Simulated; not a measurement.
# GdO (zincblende): one cell under locks on the spin (series 2), part 3 of 4

Aim: hold or release the moments of GdO (zincblende) in several ways at one fixed cell, and compare the energies. Cell and atoms stay fixed. The cell was built by placing the elements on the sites of a structure type; the runs don't test whether it is the stable form.

DFT PBEsol+U (U_eff = 1 eV on Gd f), plane waves, PAW, no spin–orbit coupling unless a run says so. Earlier steps stand in the parts before.

## Step 4: Total moment locked at zero, no site moments, 0.00 μB per cell

Contents of input.yaml:

```yaml
crystal:
  lattice:
    - [0.0, 2.7, 2.7]
    - [2.7, 0.0, 2.7]
    - [5.4, 5.4, 0.0]
  atoms:
    - { symbol: Gd, position: [0.0, 0.0, 0.0] }
    - { symbol: O, position: [0.25, 0.25, 0.125] }
    - { symbol: Gd, position: [0.0, 0.0, 0.5] }
    - { symbol: O, position: [0.25, 0.25, 0.625] }
basis:
  ecutwfc: 420
  ecutrho_ratio: 4
kpoints:
  mp_grid: { grid: [6, 6, 6] }
hamiltonian:
  xc: pbesol
  hubbard:
    sites: [{ site: 0, l: f, u_eff: 1.0 }, { site: 2, l: f, u_eff: 1.0 }]
scf:
  occupations: { method: gaussian, width: 0.05 }
  lower_state_search: "off"
  max_iter: 150
output:
  forces: true
  stress: true
  eigenvalues: true
  populations: true
  hubbard: { sites: [{ site: 0, l: f }, { site: 2, l: f }] }
magnetization:
  spin_polarized: true
  initial_magnetization: 0.0
  spin_locking: { lock_magnetization: hard }
```

The lock stays on to the end, so the result is a constrained state.

Launch:

```sh
$ dft run input.yaml --threads 4 --pin off --max-ram 6144MiB --backend cpu --events-out ev --progress --plain --runs-dir out
```

The log of the run, cut to the lines that bear on the results:

```text
Warning: output.stress: scf.convergence.dr2_threshold = 1e-7 eV (the SCF's general default) is looser than the 4e-10 eV advised for a printed stress (1e-10 eV for each atom of the cell: 4). What an SCF threshold leaves in a stress goes as its square root, and in the free energy as the [...]
Warning: RAYON_NUM_THREADS=4 ignored (pool sized by the plan → 4); use --threads N
[...]
  Gd2 f_4F: site group Td (-43m); on the run's cell C3v (3m)
  Gd2 f_4F up     Tr n = 3.8120  λ = 0.010 0.012 0.012 0.843 0.975 0.975 0.984  [3× z(x2-y2) 0.20 (T1 0.61) T1(0.61)/E(0.67) | xyz 0.89 (A1 0.89) A1(0.89)/A1(1.00) | 2× z3 0.31 (T2 0.92) T2(0.92)/E(1.00) | z(x2-y2) 0.33 (T1 1.00) T1(1.00)/A2(1.00)]
  Gd2 f_4F dn     Tr n = 3.8120  λ = 0.010 0.012 0.012 0.843 0.975 0.975 0.984  [3× z(x2-y2) 0.20 (T1 0.61) T1(0.61)/E(0.67) | xyz 0.89 (A1 0.89) A1(0.89)/A1(1.00) | 2× z3 0.31 (T2 0.92) T2(0.92)/E(1.00) | z(x2-y2) 0.33 (T1 1.00) T1(1.00)/A2(1.00)]
  Tr n, λ and their labels are of the run-group-symmetrised matrices; stabiliser: 24 of 24 elements of G0×{1,Θ} (closed), max defect 5.9e-15 at τ = 1.1e-3
```

Wall time 8 s (4 threads of Arm Neoverse V2, shared host); peak memory 0.48 GiB.

End state: a gap on the mesh of 0.32 eV, pressure -5.4 GPa, no moment over 0.05 μB in any sphere, largest force component 0.10 eV/Å, 12 symmetry operations imposed.

How the shells are filled (orbitals counted by the eigenvalues of the occupation matrices):

| shell | channel | electrons | over 0.8 | 0.2 to 0.8 | under 0.2 |
| --- | --- | --- | --- | --- | --- |
| Gd 4f (atom 1) | up | 3.81 | 4 | 0 | 3 |
| Gd 4f (atom 1) | down | 3.81 | 4 | 0 | 3 |

## Step 5: No spin polarisation

input.yaml: that of step 4 with these lines changed.

```diff
@@ -29,5 +29 @@
   hubbard: { sites: [{ site: 0, l: f }, { site: 2, l: f }] }
-magnetization:
-  spin_polarized: true
-  initial_magnetization: 0.0
-  spin_locking: { lock_magnetization: hard }
```

Launch:

```sh
$ dft run input.yaml --threads 4 --pin off --max-ram 6144MiB --backend cpu --events-out ev --progress --plain --runs-dir out
```

The log of the run, cut to the lines that bear on the results:

```text
Warning: RAYON_NUM_THREADS=4 ignored (pool sized by the plan → 4); use --threads N
Gd: projections on atomic orbitals take those of the free atom [Kr 4d10] 4f7 5s2 5p6 5d1 6s2, of charge +0.00 (hamiltonian.pseudopotentials.projection_atoms); the dataset's partial waves leave at most 2.5e-4 of an orbital's norm unspanned inside its sphere
[...]
  Gd2 f_4F: site group Td (-43m); on the run's cell C3v (3m)
  Gd2 f_4F -      Tr n = 3.8179  λ = 0.011 0.011 0.011 0.885 0.966 0.966 0.966  [3× z(x2-y2) 0.33 (T1 1.00) T1(1.00)/E(0.67) | xyz 1.00 (A1 1.00) A1(1.00)/A1(1.00) | 3× z3 0.33 (T2 1.00) T2(1.00)/E(0.67)]
  Tr n, λ and their labels are of the run-group-symmetrised matrices; stabiliser: 24 of 24 elements of G0×{1,Θ} (closed), max defect 6.1e-15 at τ = 8.6e-3
```

Wall time 8.4 s (4 threads of Arm Neoverse V2, shared host); peak memory 0.44 GiB.

Result: a gap on the mesh of 0.06 eV, pressure -6.1 GPa, no moment over 0.05 μB in any sphere, largest force component 0.00 eV/Å, 12 symmetry operations imposed.

How the shells are filled (orbitals counted by the eigenvalues of the occupation matrices):

| shell | channel | electrons | over 0.8 | 0.2 to 0.8 | under 0.2 |
| --- | --- | --- | --- | --- | --- |
| Gd 4f (atom 1) | each spin | 3.82 | 4 | 0 | 3 |

[end of part 3 of 4]
